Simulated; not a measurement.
# A Se vacancy in rocksalt MgSe, 63 atoms, charge +2, part 2 of 2

unnamed code, PAW.

## Step 5: HSE06 single point

in.yaml

```yaml
crystal:
  lattice:
    - [10.899494, 0.000000, 0.000000]
    - [0.000000, 10.899494, 0.000000]
    - [0.000000, 0.000000, 10.899494]
  atoms:
    - { symbol: Se, position: [0.250045, 0.990105, 0.003078] }
    - { symbol: Se, position: [0.246997, 0.996389, 0.500404] }
    - { symbol: Se, position: [0.246972, 0.497593, 0.994779] }
    - { symbol: Se, position: [0.750854, 0.001512, 0.001436] }
    - { symbol: Se, position: [0.753842, 0.004379, 0.499722] }
    - { symbol: Se, position: [0.739511, 0.500671, 0.003085] }
    - { symbol: Se, position: [0.745875, 0.497549, 0.500414] }
    - { symbol: Se, position: [0.001959, 0.252639, 0.991900] }
    - { symbol: Se, position: [0.126922, 0.377232, 0.533289] }
    - { symbol: Se, position: [0.999304, 0.760481, 0.002454] }
    - { symbol: Se, position: [0.002872, 0.753471, 0.498656] }
    - { symbol: Se, position: [0.509873, 0.249907, 0.002454] }
    - { symbol: Se, position: [0.503007, 0.253373, 0.498681] }
    - { symbol: Se, position: [0.498744, 0.749299, 0.000793] }
    - { symbol: Se, position: [0.495461, 0.746013, 0.499752] }
    - { symbol: Se, position: [0.001857, 0.011580, 0.258348] }
    - { symbol: Se, position: [0.002068, 0.011647, 0.742205] }
    - { symbol: Se, position: [0.996534, 0.502644, 0.244252] }
    - { symbol: Se, position: [0.986476, 0.514700, 0.763659] }
    - { symbol: Se, position: [0.499636, 0.000085, 0.253444] }
    - { symbol: Se, position: [0.501895, 0.998768, 0.748349] }
    - { symbol: Se, position: [0.488886, 0.498236, 0.258083] }
    - { symbol: Se, position: [0.488549, 0.498187, 0.742543] }
    - { symbol: Se, position: [0.252160, 0.246989, 0.244047] }
    - { symbol: Se, position: [0.263982, 0.237184, 0.763542] }
    - { symbol: Se, position: [0.247711, 0.739350, 0.258092] }
    - { symbol: Se, position: [0.247615, 0.739265, 0.742538] }
    - { symbol: Se, position: [0.761095, 0.252453, 0.258385] }
    - { symbol: Se, position: [0.760992, 0.252618, 0.742198] }
    - { symbol: Se, position: [0.749503, 0.750240, 0.253455] }
    - { symbol: Se, position: [0.748287, 0.752379, 0.748395] }
    - { symbol: Mg, position: [0.000227, 0.006571, 0.998518] }
    - { symbol: Mg, position: [0.998561, 0.989005, 0.500721] }
    - { symbol: Mg, position: [0.991818, 0.507986, 0.000656] }
    - { symbol: Mg, position: [0.971647, 0.527562, 0.486553] }
    - { symbol: Mg, position: [0.500425, 0.999607, 0.000130] }
    - { symbol: Mg, position: [0.503162, 0.996696, 0.501548] }
    - { symbol: Mg, position: [0.493186, 0.499798, 0.998974] }
    - { symbol: Mg, position: [0.510217, 0.501295, 0.501034] }
    - { symbol: Mg, position: [0.257429, 0.242475, 0.000481] }
    - { symbol: Mg, position: [0.277189, 0.222099, 0.486058] }
    - { symbol: Mg, position: [0.249214, 0.743780, 0.998944] }
    - { symbol: Mg, position: [0.250881, 0.760758, 0.500998] }
    - { symbol: Mg, position: [0.755966, 0.250834, 0.998477] }
    - { symbol: Mg, position: [0.738546, 0.249073, 0.500684] }
    - { symbol: Mg, position: [0.749063, 0.751036, 0.000129] }
    - { symbol: Mg, position: [0.746195, 0.753715, 0.501544] }
    - { symbol: Mg, position: [0.250547, 0.992747, 0.247646] }
    - { symbol: Mg, position: [0.251435, 0.993447, 0.754568] }
    - { symbol: Mg, position: [0.242403, 0.492935, 0.233217] }
    - { symbol: Mg, position: [0.233095, 0.483724, 0.747313] }
    - { symbol: Mg, position: [0.750159, 0.000735, 0.249014] }
    - { symbol: Mg, position: [0.751038, 0.001570, 0.752406] }
    - { symbol: Mg, position: [0.742315, 0.501145, 0.247683] }
    - { symbol: Mg, position: [0.742746, 0.502029, 0.754620] }
    - { symbol: Mg, position: [0.006471, 0.257018, 0.230876] }
    - { symbol: Mg, position: [0.018111, 0.268753, 0.744984] }
    - { symbol: Mg, position: [0.998709, 0.757214, 0.246881] }
    - { symbol: Mg, position: [0.998487, 0.758023, 0.753779] }
    - { symbol: Mg, position: [0.506838, 0.249259, 0.246867] }
    - { symbol: Mg, position: [0.507316, 0.249094, 0.753725] }
    - { symbol: Mg, position: [0.499336, 0.749937, 0.248528] }
    - { symbol: Mg, position: [0.498757, 0.749314, 0.751962] }
  symmetry: { detect: false }
kpoints:
  mp_grid: { grid: [1, 1, 1], shift: [0.25, 0.25, 0.25] }
hamiltonian:
  xc: hse06
total_charge: 2
scf:
  occupations: { method: fermi_dirac, width: 0.01 }
output:
  forces: true
  eigenvalues: true
  populations: true
  charged_corrections: { epsilon: 9 }
  eigenstates: { kpoints: [[0.25, 0.25, 0.25]], e_range: [-6.0, 6.0], localisation: true }
```

Started as:

```bash
$ dft run in.yaml --threads 8 --pin off --max-ram 118750MiB --runs-dir r --events-out ev --progress --plain --backend cuda --devices 0, --max-vram 170GiB
```

The program printed:

```text
Pseudopotentials: kind: paw
Functional definition: HSE06
  parameter a = 0.25
  parameter omega = 0.11/bohr
  exchange = pbe_x - a*pbe_x_sr(omega) + a*exact_x_sr(omega)
  correlation = pbe_c
Crystal: 63 atoms, lattice volume = 1294.849 Å³
Basis set: ecut = 420 eV, 25341 PW (Γ), exchange–correlation on 150×150×150 points (8 copies of the dense FFT grid, shifted against one another)
Bands: 489, of which v1, the nominal top of the filled ones, is band 407 counted from 1 (406 counted from 0)
Symmetry: 1 space group operations
k-points: 1
Non-local potential: Se, projectors of the file, l = 0: 2, l = 1: 2, l = 2: 3, l = 3: 1
Non-local potential: Mg, projectors of the file, l = 0: 3, l = 1: 2, l = 2: 1
PAW form: soft (Blöchl's): semilocal exchange-correlation on the pseudo side does not see the compensation charge
PAW frozen core: Se, regenerated for the run's functional, and the local potential with it (the file was generated under x = pbe(κ = 0.804, μ = 0.2195149727645171), c = pbe(β = 0.06672455060314922))
PAW frozen core: Mg, regenerated for the run's functional, and the local potential with it (the file was generated under x = pbe(κ = 0.804, μ = 0.2195149727645171), c = pbe(β = 0.06672455060314922))
PAW one-centre angular grid: Se, 590 points (default); XC on 64 Gauss nodes
PAW one-centre angular grid: Mg, 110 points (default); XC on 96 Gauss nodes
Initial density: superposition of atomic densities (neutral atoms scaled as one to the charged cell's electrons: chi_scale 0, normalization atom), corrected by the library's trained network
Initial wavefunctions: pseudopotential atomic-orbital guess
Functional: x = pbe(κ = 0.804, μ = 0.2195149727645171), c = pbe(β = 0.06672455060314922), warm-up for x = pbe(κ = 0.804, μ = 0.2195149727645171) + 0.25 (exact − pbe) at short range (hse, ω = 0.20786987370883472 Å⁻¹), c = pbe(β = 0.06672455060314922); HSE06 as pw.x's `hse` composes it (authors' and Libxc's form: `xc: wpbeh`)
SCF iter   1: F=—  HF=-231195.269866 eV  |F-HF|=—  |Δ(HF+E_count)|=         —  Δρ=7.30e-3  dr2=7.21e-1  ethr=1.77e-3  ⟨swp⟩=20.0  Hψ=2411  notcnv=15
preconditioner: auto → none  [insulator: Δε(μ)=2.150 eV  Ē_g=10.073 eV  σ=0.010 eV  W_gap=1.00  n_scr=364 (ndim 8)  ℏωp=16.3 eV  f_vac=0.016  D(μ)=0.00/eV (n_scr^D=0)]
SCF iter   2: F=—  HF=-231195.024518 eV  |F-HF|=—  |Δ(HF+E_count)|=   2.45e-1  Δρ=3.33e-3  dr2=2.89e-1  ethr=8.86e-5  ⟨swp⟩=6.0  Hψ=1379  notcnv=0  defer=50
SCF iter   3: F=—  HF=-231194.993046 eV  |F-HF|=—  |Δ(HF+E_count)|=   3.15e-2  Δρ=1.91e-3  dr2=2.08e-1  ethr=3.55e-5  ⟨swp⟩=20.0  Hψ=1530  notcnv=0  defer=5
iter 4 solved again at ethr=6.34e-7 eV; its pass at ethr=2.55e-5 eV (dr2=5.16e-3 eV) is discarded
SCF iter   4: F=—  HF=-231194.948950 eV  |F-HF|=—  |Δ(HF+E_count)|=   4.41e-2  Δρ=6.49e-4  dr2=6.10e-3  ethr=6.34e-7  ⟨swp⟩=9.0  Hψ=2756  notcnv=0  defer=11
SCF iter   5: F=—  HF=-231194.948192 eV  |F-HF|=—  |Δ(HF+E_count)|=   7.58e-4  Δρ=2.54e-4  dr2=1.37e-3  ethr=6.34e-7  ⟨swp⟩=11.0  Hψ=1372  notcnv=0  defer=6
SCF iter   6: F=-231194.948069 eV  HF=-231194.948062 eV  |F-HF|=7.21e-6  |Δ(HF+E_count)|=   1.30e-4  Δρ=7.46e-5  dr2=8.86e-5  ethr=1.69e-7  ⟨swp⟩=8.0  Hψ=1234  notcnv=0  defer=4
SCF 1 stopped early in 6 iterations: F = -231194.948069 eV  dr2 = 8.86e-5
Initial density: handed on by an earlier stage of this run
Initial wavefunctions: those handed on with the density
Functional: x = pbe(κ = 0.804, μ = 0.2195149727645171) + 0.25 (exact − pbe) at short range (hse, ω = 0.20786987370883472 Å⁻¹), c = pbe(β = 0.06672455060314922); HSE06 as pw.x's `hse` composes it (authors' and Libxc's form: `xc: wpbeh`)
Exchange kernel: α = 0.2500, screened, ω = 0.2079 Å⁻¹, Wigner–Seitz truncation, v(0) = 944.4203 eV·Å³, q-mesh 1×1×1, nearest image of the exchange supercell L = 10.90 Å, pair-density grid 45×45×45, without the augmentation charges, whose exchange is taken in its separable form (sized by the pseudopotential files, 75×75×75 at the most), smooth part of the exchange summed in real space on grids 54×5 [...]
Frozen-core exchange: fock
SCF iter   1: F=—  HF=-231257.571559 eV  |F-HF|=—  |Δ(HF+E_count)|=         —  Δρ=3.93e-3  dr2=1.35e-1  ethr=1.09e-7  ⟨swp⟩=15.0  Hψ=2580  notcnv=0
preconditioner: auto → none  [insulator: Δε(μ)=3.001 eV  Ē_g=11.453 eV  σ=0.010 eV  W_gap=1.00  n_scr=364 (ndim 8)  ℏωp=16.3 eV  f_vac=0.020  D(μ)=0.00/eV (n_scr^D=0)]
SCF iter   2: F=—  HF=-231257.385450 eV  |F-HF|=—  |Δ(HF+E_count)|=   1.86e-1  Δρ=1.74e-3  dr2=3.53e-2  ethr=1.09e-7  ⟨swp⟩=5.0  Hψ=1965  notcnv=0
SCF iter   3: F=—  HF=-231257.379874 eV  |F-HF|=—  |Δ(HF+E_count)|=   5.58e-3  Δρ=6.38e-4  dr2=2.10e-2  ethr=1.09e-7  ⟨swp⟩=5.0  Hψ=1733  notcnv=0
SCF iter   4: F=—  HF=-231257.512353 eV  |F-HF|=—  |Δ(HF+E_count)|=   1.32e-1  Δρ=6.38e-4  dr2=5.17e-3  ethr=1.09e-7  ⟨swp⟩=6.0  Hψ=1987  notcnv=0
SCF iter   5: F=—  HF=-231257.510796 eV  |F-HF|=—  |Δ(HF+E_count)|=   1.56e-3  Δρ=1.41e-4  dr2=5.04e-4  ethr=1.09e-7  ⟨swp⟩=4.0  Hψ=1472  notcnv=0
SCF iter   6: F=—  HF=-231257.510767 eV  |F-HF|=—  |Δ(HF+E_count)|=   2.89e-5  Δρ=6.32e-5  dr2=3.35e-4  ethr=4.51e-8  ⟨swp⟩=4.0  Hψ=995  notcnv=0
SCF iter   7: F=—  HF=-231257.512309 eV  |F-HF|=—  |Δ(HF+E_count)|=   1.54e-3  Δρ=6.64e-5  dr2=2.44e-4  ethr=1.87e-8  ⟨swp⟩=6.0  Hψ=1447  notcnv=0  defer=3
SCF iter   8: F=-231257.512254 eV  HF=-231257.512257 eV  |F-HF|=3.24e-6  |Δ(HF+E_count)|=   5.17e-5  Δρ=1.31e-5  dr2=1.01e-5  ethr=1.87e-8  ⟨swp⟩=4.0  Hψ=984  notcnv=0
SCF 2 stopped early in 8 iterations: F = -231257.512254 eV  dr2 = 1.01e-5
  Residual-converged pass: ⟨swp⟩=4.0  Hψ=1512  notcnv=0  max |occ|·‖R‖ = 6.0e-6 eV (tolerance 6.7e-6 eV)  dr2=1.07e-5  dr2_onsite=3.72e-7  max |Δocc| = 0.0e0
[... from here the SCF cycle lines were not kept, up to the last twenty ...]
hybrid outer 1: dexx = +1.398e-1 eV, tail = 1.19e-3 eV
SCF iter   1: F=—  HF=-231257.513238 eV  |F-HF|=—  |Δ(HF+E_count)|=         —  Δρ=4.56e-5  dr2=1.21e-5  ethr=7.30e-7  ⟨swp⟩=11.0  Hψ=1088  notcnv=0
preconditioner: auto → none  [insulator: Δε(μ)=2.973 eV  Ē_g=11.441 eV  σ=0.010 eV  W_gap=1.00  n_scr=364 (ndim 8)  ℏωp=16.3 eV  f_vac=0.022  D(μ)=0.00/eV (n_scr^D=0)]
SCF iter   2: F=—  HF=-231257.513258 eV  |F-HF|=—  |Δ(HF+E_count)|=   2.04e-5  Δρ=2.53e-5  dr2=3.65e-6  ethr=1.37e-9  ⟨swp⟩=4.0  Hψ=1739  notcnv=0
SCF iter   3: F=—  HF=-231257.513257 eV  |F-HF|=—  |Δ(HF+E_count)|=   1.29e-6  Δρ=7.82e-6  dr2=1.58e-6  ethr=3.28e-10  ⟨swp⟩=3.0  Hψ=1171  notcnv=0
SCF iter   4: F=—  HF=-231257.513264 eV  |F-HF|=—  |Δ(HF+E_count)|=   6.97e-6  Δρ=6.77e-6  dr2=9.52e-7  ethr=9.31e-11  ⟨swp⟩=7.0  Hψ=1604  notcnv=0  defer=7
SCF iter   5: F=—  HF=-231257.513264 eV  |F-HF|=—  |Δ(HF+E_count)|=   2.15e-7  Δρ=1.22e-6  dr2=1.24e-7  ethr=9.31e-11  ⟨swp⟩=5.0  Hψ=999  notcnv=0  defer=2
SCF iter   6: F=—  HF=-231257.513263 eV  |F-HF|=—  |Δ(HF+E_count)|=   2.75e-8  Δρ=4.71e-7  dr2=1.25e-8  ethr=1.17e-11  ⟨swp⟩=5.0  Hψ=960  notcnv=0
SCF iter   7: F=-231257.513263 eV  HF=-231257.513263 eV  |F-HF|=7.28e-10  |Δ(HF+E_count)|=   2.85e-9  Δρ=1.82e-7  dr2=7.48e-9  ethr=1.46e-11 (applied; sched 1.00e-12)  ⟨swp⟩=2.0  Hψ=896  notcnv=0
SCF 3 converged in 7 iterations: F = -231257.513263 eV  dr2 = 7.48e-9
  Residual-converged pass: ⟨swp⟩=3.0  Hψ=1037  notcnv=0  max |occ|·‖R‖ = 2.4e-6 eV (tolerance 2.5e-6 eV)  dr2=7.54e-9  dr2_onsite=1.15e-9  max |Δocc| = 0.0e0
hybrid outer 2: dexx = +7.556e-6 eV, tail = 5.73e-7 eV, Δε = 2.75e-3 eV (about 1.13e-4 eV left of the loop's levels), ΔF = 2.45e-3 eV/Å (tail 7.72e-4)
NSCF: frozen V_eff on 1 k-points
hybrid SCF converged: 2 outer / 15 inner (+6 warm-up), last move |dexx| = 7.56e-6 eV, tail = 5.73e-7 eV
Stability not checked: this state was not tested for a lower state beside it, because the functional holds exact exchange (a hybrid, or Hartree-Fock), whose exchange loop this test does not read (fock_operator; see scf.lower_state_search)
Free energy (F): -231257.513264 eV
Harris-Foulkes:  -231257.513264 eV  (|F-HF|=7.28e-10)
Internal energy: -231257.513264 eV  (E = F + TS)
E sigma→0 (E₀):  -231257.513264 eV
Fermi energy:    8.608654 eV
--- Per-component energies (eV) ---
  E_band       = -24843.317297
  E_kinetic    = 6147.089283
  E_local      = -122770.053264  (includes V_loc(G=0)·N_el)
  E_nonlocal   = -15490.375035
  E_hartree    = 54136.328285
  E_xc         = -3383.297056
  E_vxc        = -3445.708539  (∫ρ·V_xc dr)
  E_exx        = -3765.485779  (= α·E_x^exact, valence–valence)
  E_paw        = -65635.409951  (= ΣΔE_a)
  E_vpaw       = 9974.052951  (= ΣTr[D̂ρ^β])
  E_aug_tail   = -0.018609  (compensation charges beyond the density's cutoff)
  E_ewald      = -80461.974619
  E_core_change = -34.316569  (= ΣΔE_core)
  E_smearing   = -0.000000  (= −TS)
  E_closure    = 0.000049  (closes the sum)
  E_deformation_potential = 27.950544  (in the stress; not in F)
  Σ components = -231257.513264   (vs F -231257.513264, Δ=-2.91e-11)
--- Forces (eV/Å), atoms counted from 1 ---
  atom   1  Se     0.00420552     0.00238405     0.00249239
  atom   2  Se     0.00040316     0.04010767    -0.00648923
  atom   3  Se     0.02665797     0.02666289     0.02117592
  atom   4  Se     0.00719119     0.00359163     0.00380617
  atom   5  Se     0.01604951     0.01497532    -0.00177879
  atom   6  Se     0.00265780     0.00212912     0.00525110
  atom   7  Se     0.03755454     0.00041299    -0.00587959
  atom   8  Se    -0.02125446    -0.02542311     0.04537908
  atom   9  Se    -0.00163734     0.01533316    -0.05189370
  atom  10  Se    -0.00355249    -0.00167201     0.01538514
  atom  11  Se    -0.00663962    -0.03292495     0.00715789
  atom  12  Se     0.00007055    -0.00466460     0.01210963
  atom  13  Se    -0.03315576    -0.00681356     0.00653338
  atom  14  Se    -0.00881824    -0.00767859     0.00516186
  atom  15  Se    -0.01246692    -0.01716189    -0.00095736
  atom  16  Se     0.00333070     0.00476446     0.02988529
  atom  17  Se    -0.00193766    -0.01086436    -0.03718393
  atom  18  Se     0.01313701    -0.01139325     0.00049671
  atom  19  Se    -0.00374221    -0.00985567     0.06792104
  atom  20  Se     0.00530372    -0.00036210     0.00678223
  atom  21  Se     0.00381488    -0.00663456    -0.00890039
  atom  22  Se    -0.01074605    -0.00375800     0.03295214
  atom  23  Se     0.01359787     0.00273001    -0.03371799
  atom  24  Se    -0.01418531     0.01737098     0.00157271
  atom  25  Se     0.00110275    -0.01492406     0.08028373
  atom  26  Se    -0.00406725    -0.00732135     0.03081434
  atom  27  Se     0.00143080     0.00896497    -0.03301990
  atom  28  Se     0.00307318     0.00142673     0.02768025
  atom  29  Se    -0.00903614     0.00105834    -0.03807254
  atom  30  Se     0.00082490     0.00314053     0.00572356
  atom  31  Se    -0.01335178     0.01029578    -0.01195394
  atom  32  Mg    -0.00028194     0.00305333    -0.00714262
  atom  33  Mg    -0.00008673    -0.06942949     0.00355545
  atom  34  Mg    -0.00468194     0.00459615    -0.03202934
  atom  35  Mg     0.02329388    -0.01446463    -0.02461921
  atom  36  Mg    -0.00031109     0.00006128    -0.00264561
  atom  37  Mg     0.00808763    -0.00636565     0.00375743
  atom  38  Mg    -0.00103388     0.00120953    -0.00623229
  atom  39  Mg     0.06708948     0.00278502     0.00203233
  atom  40  Mg     0.00383109    -0.00689128    -0.03063821
  atom  41  Mg    -0.01696270     0.02125869    -0.02465394
  atom  42  Mg     0.00176347    -0.00030340    -0.00751228
  atom  43  Mg    -0.00238798     0.06643905     0.00427988
  atom  44  Mg     0.00184825     0.00006534    -0.00786091
  atom  45  Mg    -0.07037830     0.00126639     0.00634609
  atom  46  Mg    -0.00128924     0.00055209    -0.00106991
  atom  47  Mg    -0.00586509     0.00680259     0.00360924
  atom  48  Mg    -0.00194451     0.00222033    -0.01451488
  atom  49  Mg     0.00026933     0.02962841     0.01166862
  atom  50  Mg     0.00071924    -0.00199141    -0.05733106
  atom  51  Mg    -0.02326896    -0.02093964     0.02760030
  atom  52  Mg    -0.00104016    -0.00197113    -0.00228546
  atom  53  Mg    -0.00012309     0.00130549     0.00169776
  atom  54  Mg     0.00053281    -0.00083613    -0.01398837
  atom  55  Mg     0.03079896    -0.00278865     0.00975223
  atom  56  Mg     0.00449924     0.00166086    -0.05979479
  atom  57  Mg     0.01831910     0.01938324     0.04264265
  atom  58  Mg     0.00092337    -0.00009435    -0.01181201
  atom  59  Mg     0.00358607    -0.03107226     0.00900757
  atom  60  Mg    -0.00322165     0.00231262    -0.01306825
  atom  61  Mg    -0.02960428    -0.00031502     0.01165647
  atom  62  Mg     0.00121500    -0.00148012    -0.00212666
  atom  63  Mg    -0.00027839     0.00061224     0.00330662
  max |Σ_I F_I| component: 3.04e-4 eV/Å
--- Charged-cell corrections in eV (Makov–Payne, q = +2.000 e, ε = 9.000) ---
  F (periodic)     = -231257.513264  (uncorrected; the corrections below are reported, never added to it)
  E_corr1          = +0.832986  (monopole, q²α_M/2εL)
  F Makov-Payne    = -231256.680278  (F + E_corr1; no measured alignment; for a localised charge, not one spread in a band: unchecked)
--- Band table (eV) ---
  k-point 0: bands = [... 395 lower levels ..., "6.2321", "6.2934", "6.3314", "6.3768", "6.3800", "6.4625", "6.4717", "6.6415", "6.7017", "6.7474", "6.8649", "7.1223", "10.0949", "10.3258", "10.5144", "10.5653", "10.7635", "11.1030", "11.5009", "11.5144", "11.5473", "11.5763", "11.7555", "11.7565", ... 70 higher levels ...]
--- Löwdin populations: 63 sites ---
  site symbol       q [e]
     0     Se     17.2962
     1     Se     17.3102
     2     Se     17.3077
     3     Se     17.3001
     4     Se     17.2973
     5     Se     17.2963
     6     Se     17.3102
     7     Se     17.3058
     8     Se     17.2763
     9     Se     17.2963
    10     Se     17.3099
    11     Se     17.2963
    12     Se     17.3100
    13     Se     17.2996
    14     Se     17.2970
    15     Se     17.2941
    16     Se     17.2831
    17     Se     17.2988
    18     Se     17.2960
    19     Se     17.3003
    20     Se     17.2996
    21     Se     17.2891
    22     Se     17.2894
    23     Se     17.2988
    24     Se     17.2958
    25     Se     17.2892
    26     Se     17.2894
    27     Se     17.2942
    28     Se     17.2830
    29     Se     17.3003
    30     Se     17.2996
    31     Mg      8.5392
    32     Mg      8.5482
    33     Mg      8.5400
    34     Mg      8.5458
    35     Mg      8.5379
    36     Mg      8.5412
    37     Mg      8.5387
    38     Mg      8.5478
    39     Mg      8.5400
    40     Mg      8.5458
    41     Mg      8.5387
    42     Mg      8.5478
    43     Mg      8.5392
    44     Mg      8.5482
    45     Mg      8.5379
    46     Mg      8.5412
    47     Mg      8.5387
    48     Mg      8.5397
    49     Mg      8.5419
    50     Mg      8.5443
    51     Mg      8.5389
    52     Mg      8.5393
    53     Mg      8.5386
    54     Mg      8.5397
    55     Mg      8.5436
    56     Mg      8.5418
    57     Mg      8.5397
    58     Mg      8.5385
    59     Mg      8.5397
    60     Mg      8.5385
    61     Mg      8.5389
    62     Mg      8.5399
  spilling = 0.005492 (of n_electrons = 814.000000)
```

It took 25 s on 1 × NVIDIA GB200 with 8 threads of Arm Neoverse-V2, shared host; peak host memory 4.3 GiB.

At the single k point (¼, ¼, ¼) the filled levels end at 7.122 eV and the empty ones begin at 10.095 eV, a spacing of 2.97 eV. This point lies off Γ, so the spacing can exceed the gap by much.

Frontier states and how far they spread:

```csv
level (eV),spin,filling,atoms sharing it,main element,its share,largest atom
-0.42,both,2.00,30.9,Se,0.85,–
-0.38,both,2.00,31.3,Se,0.85,–
-0.26,both,2.00,26.4,Se,0.85,–
0.00,both,2.00,6.5,Se,0.84,Se9 (0.34)
2.97,both,0.00,33.9,Mg,0.67,–
3.20,both,0.00,39.9,Mg,0.66,–
3.39,both,0.00,29.8,Mg,0.68,–
3.44,both,0.00,32.9,Mg,0.65,–
```

## Step 6: Summary of results

What follows sums up all 2 parts.

```
                   level         time  top filled to lowest empty (eV)
      PBEsol, relaxation  3.6 s (GPU)                             1.91
                   HSE06   25 s (GPU)                             2.75
HSE06, at the band's top   25 s (GPU)                             2.97
```

| quantity | value |
| --- | --- |
| relaxation | 4 recorded steps, 1.25 eV gained |
| largest shift | 0.21 Å (Mg39 and others alike) |
| barrier forwards, backwards | 1.60, 1.60 eV |
| jump | Se by 3.67 Å |
| band iterations | 11 |
| top less start by HSE06 | 1.69 eV |

**In words.** The relaxation lowers the energy by 1.25 eV; the largest shift is 0.21 Å (Mg39 and others alike). Part of this undoes the random shake of the start. The PBEsol barrier is 1.60 eV forwards and 1.60 eV back, about 62 times kT at 300 K, without charge corrections. The cell's size and k points aren't converged for it. The top is a first-order saddle. On the same two geometries HSE06 gives 1.69 eV. At the same k points, PBEsol gives a spacing 0.84 eV smaller than the 2.75 eV of HSE06. In a defect cell this spacing can involve defect levels, so it need not be the gap. Spin–orbit coupling is left out, which matters for the band edges of the heavier elements here.
